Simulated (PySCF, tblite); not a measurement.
# C₂H₅N₂PSi: diradical character

Wanted: diradical character for C₂H₅N₂PSi (`PC1=CN[Si]N1`).

Computed with tblite 0.8.0 and PySCF 2.14.0 and routines of our own; the level stands in each step. Atoms count from 0.

## 1. The starting structure

11 atoms, charge 0, high-spin multiplicity 3; geometry from: distance geometry.

## 2. Geometry optimisation with GFN2-xTB, multiplicity 3

Job settings and geometry (Å):

```
{"job": {"kind": "relax", "method": "GFN2-xTB"}, "charge": 0, "multiplicity": 3}
Si    -1.920000    -1.176700    -0.639500
N     -2.014400     0.417400     0.209400
C     -0.683100     0.880600     0.252500
C      0.243900     0.051000    -0.022500
P      2.056000     0.524000    -0.005500
N     -0.135200    -1.268700    -0.349200
H     -2.867900     0.891000     0.585300
H     -0.482200     1.947300     0.522900
H      2.700100     0.111300    -1.240600
H      2.628900    -0.258500     1.099300
H      0.473900    -2.118800    -0.412100
```

Command:

```console
OMP_NUM_THREADS=1 python exch_run.py task.json out
```

One launch serves the whole session: the jobs run in the order shown.

Log:

```text
step      E/eV     max force
  0    -455.71859    8.723
  1    -456.43384    2.364
  2    -456.60919    1.572
  3    -456.92469    2.089
  4    -457.09445    1.973
  5    -457.16302    0.608
  6    -457.19174    0.466
  7    -457.20443    0.475
  8    -457.22479    0.492
  9    -457.24425    0.545
 10    -457.26712    0.412
 11    -457.27911    0.282
 12    -457.28818    0.332
 13    -457.29602    0.387
 14    -457.30494    0.309
 15    -457.31200    0.192
 16    -457.31647    0.172
 17    -457.32046    0.213
 18    -457.32508    0.245
 19    -457.32910    0.184
 20    -457.33152    0.106
 21    -457.33320    0.115
 22    -457.33491    0.142
 23    -457.33671    0.142
 24    -457.33783    0.076
 25    -457.33837    0.067
 26    -457.33875    0.074
 27    -457.33922    0.068
 28    -457.33971    0.069
 29    -457.34010    0.070
 30    -457.34042    0.064
 31    -457.34074    0.071
 32    -457.34109    0.055
 33    -457.34137    0.041
 34    -457.34155    0.041
 35    -457.34174    0.057
 36    -457.34205    0.066
 37    -457.34248    0.068
 38    -457.34290    0.058
 39    -457.34315    0.031
 40    -457.34330    0.034
 41    -457.34346    0.036
 42    -457.34365    0.037
 43    -457.34380    0.034
 44    -457.34391    0.028
 45    -457.34400    0.036
 46    -457.34412    0.033
 47    -457.34424    0.025
 48    -457.34431    0.019
```

Step by step: (not every step is listed)

| step | energy from step 0 (eV) | largest force (eV/Å) |
| --- | --- | --- |
| 0 | 0.0000 | 8.7229 |
| 1 | -0.7152 | 2.3643 |
| 2 | -0.8906 | 1.5718 |
| 3 | -1.2061 | 2.0893 |
| 4 | -1.3759 | 1.9729 |
| 5 | -1.4444 | 0.6081 |
| 6 | -1.4731 | 0.4663 |
| 7 | -1.4858 | 0.4747 |
| 8 | -1.5062 | 0.4916 |
| 11 | -1.5605 | 0.2822 |
| 14 | -1.5863 | 0.3094 |
| 17 | -1.6019 | 0.2131 |
| 20 | -1.6129 | 0.1065 |
| 23 | -1.6181 | 0.1424 |
| 26 | -1.6202 | 0.0742 |
| 29 | -1.6215 | 0.0701 |
| 32 | -1.6225 | 0.0555 |
| 35 | -1.6232 | 0.0570 |
| 38 | -1.6243 | 0.0581 |
| 41 | -1.6249 | 0.0360 |
| 43 | -1.6252 | 0.0337 |
| 44 | -1.6253 | 0.0276 |
| 45 | -1.6254 | 0.0355 |
| 46 | -1.6255 | 0.0327 |
| 47 | -1.6257 | 0.0252 |
| 48 | -1.6257 | 0.0192 |

Close pairs (by a distance rule), those that changed most:

| bond | before (Å) | after (Å) | change (Å) |
| --- | --- | --- | --- |
| C2–C3 | 1.274 | 1.391 | +0.117 |
| N1–C2 | 1.410 | 1.327 | -0.083 |
| C3–P4 | 1.873 | 1.801 | -0.072 |
| P4–H9 | 1.470 | 1.410 | -0.060 |
| C3–N5 | 1.411 | 1.357 | -0.054 |
| P4–H8 | 1.453 | 1.405 | -0.048 |
| C2–H7 | 1.119 | 1.078 | -0.041 |
| N1–H6 | 1.046 | 1.008 | -0.038 |

The final coordinates are the input of the step that follows.

## 3. Relaxing the molecule at PBE0-D3(BJ)/def2-SVP, multiplicity 3

Job settings and geometry (Å):

```
{"job": {"kind": "geom", "xc": "PBE0", "basis": "def2-SVP", "d3": "d3bj", "grid": 1, "mult": 3}, "charge": 0, "multiplicity": 3}
Si    -1.804838    -1.193777    -0.744590
N     -1.932924     0.357195     0.227444
C     -0.735237     0.912576     0.363832
C      0.324892     0.042171     0.131700
P      2.028156     0.613861     0.004483
N     -0.078124    -1.234082    -0.094998
H     -2.745873     0.950402     0.288752
H     -0.594481     1.954224     0.603085
H      2.343274    -0.106989    -1.159202
H      2.584111    -0.422646     0.782000
H      0.621892    -1.867695    -0.454433
```

Log:

```text
step   0  E = -818.69543467  max force = 0.023071
step   1  E = -818.70117373  max force = 0.012670
step   2  E = -818.70241481  max force = 0.005083
step   3  E = -818.70256774  max force = 0.007360
step   4  E = -818.70286122  max force = 0.001921
step   5  E = -818.70290249  max force = 0.002335
step   6  E = -818.70293582  max force = 0.000554
step   7  E = -818.70294679  max force = 0.000460
step   8  E = -818.70295038  max force = 0.000223
optimisation converged
```

It took 3 min on 1 thread of Intel Xeon at 2.70GHz, shared host; peak memory 0.47 GiB.

The steps of the relaxation:

| step | energy from step 0 (eV) | largest force component (eV/Å) |
| --- | --- | --- |
| 0 | 0.0000 | 1.1864 |
| 1 | -0.1562 | 0.6515 |
| 2 | -0.1899 | 0.2614 |
| 3 | -0.1941 | 0.3785 |
| 4 | -0.2021 | 0.0988 |
| 5 | -0.2032 | 0.1201 |
| 6 | -0.2041 | 0.0285 |
| 7 | -0.2044 | 0.0237 |
| 8 | -0.2045 | 0.0115 |

Distances of close pairs at the start and the end, largest changes first:

| bond | before (Å) | after (Å) | change (Å) |
| --- | --- | --- | --- |
| Si0–N1 | 1.835 | 1.952 | +0.118 |
| Si0–N5 | 1.845 | 1.949 | +0.104 |
| C3–P4 | 1.801 | 1.833 | +0.032 |
| P4–H8 | 1.405 | 1.431 | +0.027 |
| C2–C3 | 1.391 | 1.416 | +0.024 |
| P4–H9 | 1.410 | 1.432 | +0.022 |
| C3–N5 | 1.357 | 1.338 | -0.019 |
| C2–H7 | 1.078 | 1.095 | +0.017 |

The final coordinates are the input of the step that follows.

| at the end point | value |
| --- | --- |
| point group (found at 0.08 Å tolerance) | C1 |
| dipole moment (D) | n/a |
| ⟨S²⟩ | 2.013 |

## 4. Relaxing the molecule at PBE0-D3(BJ)/def2-SVP, multiplicity 1 (broken symmetry allowed)

Job settings and geometry (Å):

```
{"job": {"kind": "geom", "xc": "PBE0", "basis": "def2-SVP", "d3": "d3bj", "grid": 1, "mult": 1, "from_first": true, "bs": true}, "charge": 0, "multiplicity": 1}
Si    -1.970842    -1.342665    -0.662961
N     -1.946149     0.388952     0.238538
C     -0.738939     0.915895     0.309735
C      0.328078     0.023984     0.045334
P      2.061489     0.618449     0.086449
N     -0.082203    -1.226742    -0.194554
H     -2.746276     0.998129     0.369342
H     -0.565993     1.968911     0.554467
H      2.465906     0.052136    -1.164267
H      2.587684    -0.484072     0.833377
H      0.618092    -1.907738    -0.467388
```

Log:

```text
step   0  E = -818.76782323  max force = 0.060880
step   1  E = -818.79218197  max force = 0.036259
step   2  E = -818.78301822  max force = 0.065529
step   3  E = -818.79911162  max force = 0.016715
step   4  E = -818.79840465  max force = 0.020267
step   5  E = -818.80168518  max force = 0.002716
step   6  E = -818.80171402  max force = 0.002985
step   7  E = -818.80178017  max force = 0.000492
step   8  E = -818.80178580  max force = 0.000432
optimisation converged
```

Wall time 2.6 min (1 thread of Intel Xeon at 2.70GHz, shared host); peak memory 0.48 GiB.

Along the way: (the energy doesn't fall at every step)

| step | energy from step 0 (eV) | largest force component (eV/Å) |
| --- | --- | --- |
| 0 | 0.0000 | 3.1306 |
| 1 | -0.6628 | 1.8645 |
| 2 | -0.4135 | 3.3696 |
| 3 | -0.8514 | 0.8595 |
| 4 | -0.8322 | 1.0422 |
| 5 | -0.9214 | 0.1397 |
| 6 | -0.9222 | 0.1535 |
| 7 | -0.9240 | 0.0253 |
| 8 | -0.9242 | 0.0222 |

Close pairs (by a distance rule), those that changed most:

| bond | before (Å) | after (Å) | change (Å) |
| --- | --- | --- | --- |
| Si0–N5 | 1.949 | 1.766 | -0.183 |
| Si0–N1 | 1.952 | 1.776 | -0.176 |
| N1–C2 | 1.319 | 1.371 | +0.052 |
| C2–C3 | 1.416 | 1.367 | -0.049 |
| C3–N5 | 1.338 | 1.386 | +0.048 |
| C3–P4 | 1.833 | 1.814 | -0.019 |
| C2–H7 | 1.095 | 1.090 | -0.005 |
| N5–H10 | 1.014 | 1.013 | -0.001 |

Final coordinates:

| atom | x (Å) | y (Å) | z (Å) |
| --- | --- | --- | --- |
| Si0 | -1.8924 | -1.3578 | -0.3539 |
| N1 | -1.9286 | 0.3467 | 0.1449 |
| C2 | -0.7018 | 0.9425 | 0.2892 |
| C3 | 0.3333 | 0.0926 | 0.0167 |
| P4 | 2.0720 | 0.5990 | 0.1230 |
| N5 | -0.1369 | -1.1627 | -0.3359 |
| H6 | -2.7588 | 0.8994 | 0.3224 |
| H7 | -0.5980 | 1.9846 | 0.5925 |
| H8 | 2.5130 | 0.0697 | -1.1329 |
| H9 | 2.5654 | -0.5324 | 0.8496 |
| H10 | 0.5437 | -1.8764 | -0.5675 |

| at the end point | value |
| --- | --- |
| point group (found at 0.08 Å tolerance) | Cs |
| dipole moment (D) | n/a |
| ⟨S²⟩ | 0.000 |

## 5. Diradical character: CASSCF and SC-NEVPT2/def2-SVP (2,2), geometry of multiplicity 3

Settings changed since step 4:

```diff
@@ -1,2 +1,2 @@
-{"job": {"kind": "geom", "xc": "PBE0", "basis": "def2-SVP", "d3": "d3bj", "grid": 1, "mult": 1, "from_first": true, "bs": true}, "charge": 0, "multiplicity": 1}
+{"job": {"kind": "cas", "basis": "def2-SVP", "active": "magnetic"}, "charge": 0, "high_spin_multiplicity": 3}
 Si    -1.970842    -1.342665    -0.662961
```

With the program's defaults for keys left out, this is: CASSCF and SC-NEVPT2/def2-SVP spin states, gas phase.

Log:

```text
start orbitals: natural orbitals of the high-spin HF determinant (converged)
active space: 2 electrons in 2 orbitals, 29 closed; orbitals optimised for multiplicities 3 1
macro   0  E = -816.8201536634  dE =  0.000e+00  |g| = 1.195e-01
macro   1  E = -816.8220589729  dE = -1.905e-03  |g| = 5.335e-02
macro   2  E = -816.8223764522  dE = -3.175e-04  |g| = 1.628e-02
macro   3  E = -816.8224161492  dE = -3.970e-05  |g| = 7.098e-03
macro   4  E = -816.8224300934  dE = -1.394e-05  |g| = 3.393e-03
macro   5  E = -816.8224367744  dE = -6.681e-06  |g| = 2.736e-03
macro   6  E = -816.8224418644  dE = -5.090e-06  |g| = 2.210e-03
macro   7  E = -816.8224437447  dE = -1.880e-06  |g| = 1.266e-03
macro   8  E = -816.8224442261  dE = -4.814e-07  |g| = 6.326e-04
macro   9  E = -816.8224443299  dE = -1.038e-07  |g| = 3.506e-04
macro  10  E = -816.8224443645  dE = -3.456e-08  |g| = 1.615e-04
CASSCF converged, mean energy = -816.8224443645
2S+1 = 3  root 0  E(CAS) = -816.79434674  E(NEVPT2) = -817.57945446  occupations 1.000 1.000
2S+1 = 1  root 0  E(CAS) = -816.85054199  E(NEVPT2) = -817.65423225  occupations 1.876 0.124
2S+1 = 1  root 1  E(CAS) = -816.69636568  E(NEVPT2) = -817.54404521  occupations 1.750 0.250
2S+1 = 1  root 2  E(CAS) = -816.53247321  E(NEVPT2) = -817.43194166  occupations 1.990 0.010
D(spin-spin) = -0.0555 cm-1, E/D = 0.055
D(spin-orbit) = 0.0077 cm-1, D(total) = -0.0593 cm-1, E/D = 0.020
```

It took 13 s on 1 thread of Intel Xeon at 2.70GHz, shared host; peak memory 0.48 GiB.

In short:

| quantity | value |
| --- | --- |
| low less high spin (NEVPT2) | -46.9 kcal/mol |
| diradical index y0 | 0.12 |
| zero-field D | -0.059 cm⁻¹ |

Mulliken spin populations of the high-spin state:

| atom | value (e) |
| --- | --- |
| Si0 | 1.01 |
| N1 | 0.18 |
| C2 | 0.20 |
| C3 | 0.28 |
| P4 | 0.02 |
| N5 | 0.29 |
| H6 | 0.00 |
| H7 | 0.00 |
| H8 | 0.01 |
| H9 | 0.01 |
| H10 | 0.00 |

## 6. Diradical character: CASSCF and SC-NEVPT2/def2-SVP (6,6), geometry of multiplicity 3

Settings changed since step 5:

```diff
@@ -1,2 +1,2 @@
-{"job": {"kind": "cas", "basis": "def2-SVP", "active": "magnetic"}, "charge": 0, "high_spin_multiplicity": 3}
+{"job": {"kind": "cas", "basis": "def2-SVP", "active": "natural", "max": 8, "thr": 0.006, "orbitals": "low"}, "charge": 0, "high_spin_multiplicity": 3}
 Si    -1.970842    -1.342665    -0.662961
```

With the program's defaults for keys left out, this is: CASSCF and SC-NEVPT2/def2-SVP spin states, gas phase.

Log:

```text
start orbitals: natural orbitals of the high-spin HF determinant (converged)
active space: 6 electrons in 6 orbitals, 27 closed; orbitals optimised for multiplicities 1
macro   0  E = -816.8746702719  dE =  0.000e+00  |g| = 2.245e-01
macro   1  E = -816.8847116518  dE = -1.004e-02  |g| = 7.981e-02
macro   2  E = -816.8879856270  dE = -3.274e-03  |g| = 4.184e-02
macro   3  E = -816.8893538293  dE = -1.368e-03  |g| = 3.914e-02
macro   4  E = -816.8898685553  dE = -5.147e-04  |g| = 2.146e-02
macro   5  E = -816.8901303907  dE = -2.618e-04  |g| = 1.430e-02
macro   6  E = -816.8903319245  dE = -2.015e-04  |g| = 1.665e-02
macro   7  E = -816.8909206484  dE = -5.887e-04  |g| = 3.644e-02
macro   8  E = -816.8866433305  step rejected
macro   9  E = -816.8913772569  dE = -4.566e-04  |g| = 6.122e-02
macro  10  E = -816.8917926085  dE = -4.154e-04  |g| = 8.496e-02
macro  11  E = -816.8933548807  dE = -1.562e-03  |g| = 6.491e-02
macro  12  E = -816.8951325329  dE = -1.778e-03  |g| = 5.355e-02
macro  13  E = -816.8957405282  dE = -6.080e-04  |g| = 3.896e-02
macro  14  E = -816.8962328201  dE = -4.923e-04  |g| = 3.037e-02
macro  15  E = -816.8964950877  dE = -2.623e-04  |g| = 3.271e-02
macro  16  E = -816.8968156424  dE = -3.206e-04  |g| = 1.021e-02
macro  17  E = -816.8969909171  dE = -1.753e-04  |g| = 1.059e-02
macro  18  E = -816.8971654945  dE = -1.746e-04  |g| = 1.602e-02
macro  19  E = -816.8973373562  dE = -1.719e-04  |g| = 1.517e-02
macro  20  E = -816.8974320108  dE = -9.465e-05  |g| = 8.748e-03
macro  21  E = -816.8974819653  dE = -4.995e-05  |g| = 5.069e-03
macro  22  E = -816.8974966212  dE = -1.466e-05  |g| = 3.483e-03
macro  23  E = -816.8975083973  dE = -1.178e-05  |g| = 2.090e-03
macro  24  E = -816.8975133756  dE = -4.978e-06  |g| = 1.945e-03
macro  25  E = -816.8975187107  dE = -5.335e-06  |g| = 1.954e-03
macro  26  E = -816.8975226422  dE = -3.931e-06  |g| = 1.768e-03
macro  27  E = -816.8975254842  dE = -2.842e-06  |g| = 1.270e-03
macro  28  E = -816.8975268141  dE = -1.330e-06  |g| = 8.362e-04
macro  29  E = -816.8975273882  dE = -5.741e-07  |g| = 5.428e-04
macro  30  E = -816.8975275593  dE = -1.711e-07  |g| = 3.012e-04
macro  31  E = -816.8975277388  dE = -1.795e-07  |g| = 2.105e-04
macro  32  E = -816.8975277703  dE = -3.147e-08  |g| = 1.654e-04
CASSCF converged, mean energy = -816.8975277703
2S+1 = 3  root 0  E(CAS) = -816.73151295  E(NEVPT2) = -817.48883341  occupations 1.968 1.866 1.080 0.920 0.139 0.027
2S+1 = 3  root 1  E(CAS) = -816.71800966  E(NEVPT2) = -817.48602368  occupations 1.968 1.788 1.140 0.859 0.215 0.029
2S+1 = 1  root 0  E(CAS) = -816.89752777  E(NEVPT2) = -817.64301535  occupations 1.972 1.952 1.921 0.075 0.056 0.024
2S+1 = 1  root 1  E(CAS) = -816.64539982  E(NEVPT2) = -817.49233411  occupations 1.973 1.920 1.171 0.828 0.073 0.036
2S+1 = 1  root 2  E(CAS) = -816.59215488  E(NEVPT2) = -817.39641446  occupations 1.947 1.707 1.256 0.702 0.359 0.029
D(spin-spin) = -0.2249 cm-1, E/D = 0.105
D(spin-orbit) = -0.4361 cm-1, D(total) = -0.5230 cm-1, E/D = 0.048
```

It took 16 s on 1 thread of Intel Xeon at 2.70GHz, shared host; peak memory 0.48 GiB.

J and the spin gap of this run are not to be taken as properties: the orbitals were optimised for multiplicity 1 alone, so the other state lies too high.

## 7. Diradical character: HF/def2-SVP, geometry of multiplicity 3

Settings changed since step 6:

```diff
@@ -1,2 +1,2 @@
-{"job": {"kind": "cas", "basis": "def2-SVP", "active": "natural", "max": 8, "thr": 0.006, "orbitals": "low"}, "charge": 0, "high_spin_multiplicity": 3}
+{"job": {"kind": "bs", "xc": "HF", "basis": "def2-SVP", "rks": true, "grid": 1}, "charge": 0, "high_spin_multiplicity": 3}
 Si    -1.970842    -1.342665    -0.662961
```

Method: HF/def2-SVP high-spin, broken-symmetry and restricted single points, gas phase.

Log:

```text
high-spin state, multiplicity 3
final grid: 95112 points
cycle   1  E = -816.7105105144  dE =  1.018e+00  |g| = 3.339e-01  |ddm| = 2.581e+00
cycle   2  E = -816.7895368999  dE = -7.903e-02  |g| = 1.495e-01  |ddm| = 5.461e-01
cycle   3  E = -816.8031314217  dE = -1.359e-02  |g| = 5.913e-02  |ddm| = 2.359e-01
cycle   4  E = -816.8066329148  dE = -3.501e-03  |g| = 2.015e-02  |ddm| = 1.260e-01
cycle   5  E = -816.8072396111  dE = -6.067e-04  |g| = 1.214e-02  |ddm| = 4.366e-02
cycle   6  E = -816.8076586950  dE = -4.191e-04  |g| = 7.961e-03  |ddm| = 4.147e-02
cycle   7  E = -816.8078908190  dE = -2.321e-04  |g| = 4.060e-03  |ddm| = 3.696e-02
cycle   8  E = -816.8079604096  dE = -6.959e-05  |g| = 1.895e-03  |ddm| = 2.188e-02
cycle   9  E = -816.8079711720  dE = -1.076e-05  |g| = 9.666e-04  |ddm| = 7.078e-03
cycle  10  E = -816.8079742412  dE = -3.069e-06  |g| = 5.812e-04  |ddm| = 3.868e-03
cycle  11  E = -816.8079753619  dE = -1.121e-06  |g| = 3.205e-04  |ddm| = 2.568e-03
cycle  12  E = -816.8079757990  dE = -4.371e-07  |g| = 2.406e-04  |ddm| = 1.443e-03
cycle  13  E = -816.8079760081  dE = -2.091e-07  |g| = 1.850e-04  |ddm| = 7.893e-04
cycle  14  E = -816.8079762241  dE = -2.161e-07  |g| = 1.368e-04  |ddm| = 1.060e-03
cycle  15  E = -816.8079763480  dE = -1.239e-07  |g| = 9.922e-05  |ddm| = 8.292e-04
cycle  16  E = -816.8079764153  dE = -6.726e-08  |g| = 6.463e-05  |ddm| = 6.855e-04
cycle  17  E = -816.8079764461  dE = -3.079e-08  |g| = 4.269e-05  |ddm| = 4.694e-04
cycle  18  E = -816.8079764608  dE = -1.468e-08  |g| = 2.550e-05  |ddm| = 4.293e-04
cycle  19  E = -816.8079764639  dE = -3.077e-09  |g| = 1.531e-05  |ddm| = 1.562e-04
converged SCF energy = -816.8079764639

broken-symmetry state, M_S = 0, start: spins of the second site flipped
final grid: 45784 points
cycle   1  E = -816.8234053795  dE = -3.179e-02  |g| = 5.488e-02  |ddm| = 3.051e-01
cycle   2  E = -816.8333116147  dE = -9.906e-03  |g| = 3.389e-02  |ddm| = 1.727e-01
cycle   3  E = -816.8392629878  dE = -5.951e-03  |g| = 2.299e-02  |ddm| = 1.686e-01
cycle   4  E = -816.8414531076  dE = -2.190e-03  |g| = 1.635e-02  |ddm| = 9.470e-02
cycle   5  E = -816.8435531186  dE = -2.100e-03  |g| = 6.989e-03  |ddm| = 1.574e-01
cycle   6  E = -816.8438449387  dE = -2.918e-04  |g| = 4.805e-03  |ddm| = 4.772e-02
cycle   7  E = -816.8439691767  dE = -1.242e-04  |g| = 3.694e-03  |ddm| = 2.599e-02
cycle   8  E = -816.8440808244  dE = -1.116e-04  |g| = 2.469e-03  |ddm| = 3.251e-02
cycle   9  E = -816.8441478923  dE = -6.707e-05  |g| = 1.677e-03  |ddm| = 3.028e-02
cycle  10  E = -816.8441716845  dE = -2.379e-05  |g| = 1.117e-03  |ddm| = 1.576e-02
cycle  11  E = -816.8441846826  dE = -1.300e-05  |g| = 5.728e-04  |ddm| = 1.675e-02
cycle  12  E = -816.8441873681  dE = -2.685e-06  |g| = 2.448e-04  |ddm| = 8.761e-03
cycle  13  E = -816.8441876219  dE = -2.538e-07  |g| = 1.235e-04  |ddm| = 1.551e-03
cycle  14  E = -816.8441876875  dE = -6.565e-08  |g| = 7.851e-05  |ddm| = 7.919e-04
cycle  15  E = -816.8441877093  dE = -2.181e-08  |g| = 5.777e-05  |ddm| = 2.950e-04
cycle  16  E = -816.8441877291  dE = -1.977e-08  |g| = 3.816e-05  |ddm| = 4.959e-04
cycle  17  E = -816.8441877376  dE = -8.488e-09  |g| = 2.856e-05  |ddm| = 3.204e-04
converged SCF energy = -816.8441877376

<S^2> high spin = 2.0687, broken symmetry = 0.4041
E(HS) - E(BS) = 7947.46 cm-1
J_noodleman = -7947.46 cm-1
J_unprojected = -3973.73 cm-1
J_yamaguchi = -4774.58 cm-1

restricted closed-shell singlet
final grid: 45784 points
cycle   1  E = -816.8299825724  dE = -1.724e-02  |g| = 2.026e-01  |ddm| = 6.823e-01
cycle   2  E = -816.8359513006  dE = -5.969e-03  |g| = 1.511e-01  |ddm| = 3.956e-01
cycle   3  E = -816.8421667020  dE = -6.215e-03  |g| = 1.352e-02  |ddm| = 1.628e-01
cycle   4  E = -816.8422714106  dE = -1.047e-04  |g| = 6.831e-03  |ddm| = 2.752e-02
cycle   5  E = -816.8423260614  dE = -5.465e-05  |g| = 3.051e-03  |ddm| = 2.496e-02
cycle   6  E = -816.8423377907  dE = -1.173e-05  |g| = 1.570e-03  |ddm| = 1.066e-02
cycle   7  E = -816.8423417560  dE = -3.965e-06  |g| = 6.649e-04  |ddm| = 7.619e-03
cycle   8  E = -816.8423422154  dE = -4.594e-07  |g| = 2.485e-04  |ddm| = 2.319e-03
cycle   9  E = -816.8423423000  dE = -8.457e-08  |g| = 1.044e-04  |ddm| = 9.663e-04
cycle  10  E = -816.8423423191  dE = -1.913e-08  |g| = 4.712e-05  |ddm| = 5.186e-04
cycle  11  E = -816.8423423220  dE = -2.944e-09  |g| = 1.685e-05  |ddm| = 2.018e-04
converged SCF energy = -816.8423423220
```

Run time: 8.9 s. Hardware: 1 thread of Intel Xeon at 2.70GHz, shared host; peak memory 0.48 GiB.

J and the spin gap of this run are not to be taken as properties: the broken-symmetry state has ⟨S²⟩ 0.40 where antiparallel sites give about 1.0, so the electrons meant to stay apart are largely paired.

From this job:

| quantity | value |
| --- | --- |
| closed shell less high spin | -21.6 kcal/mol |

(Continued in part 2 of 4.)
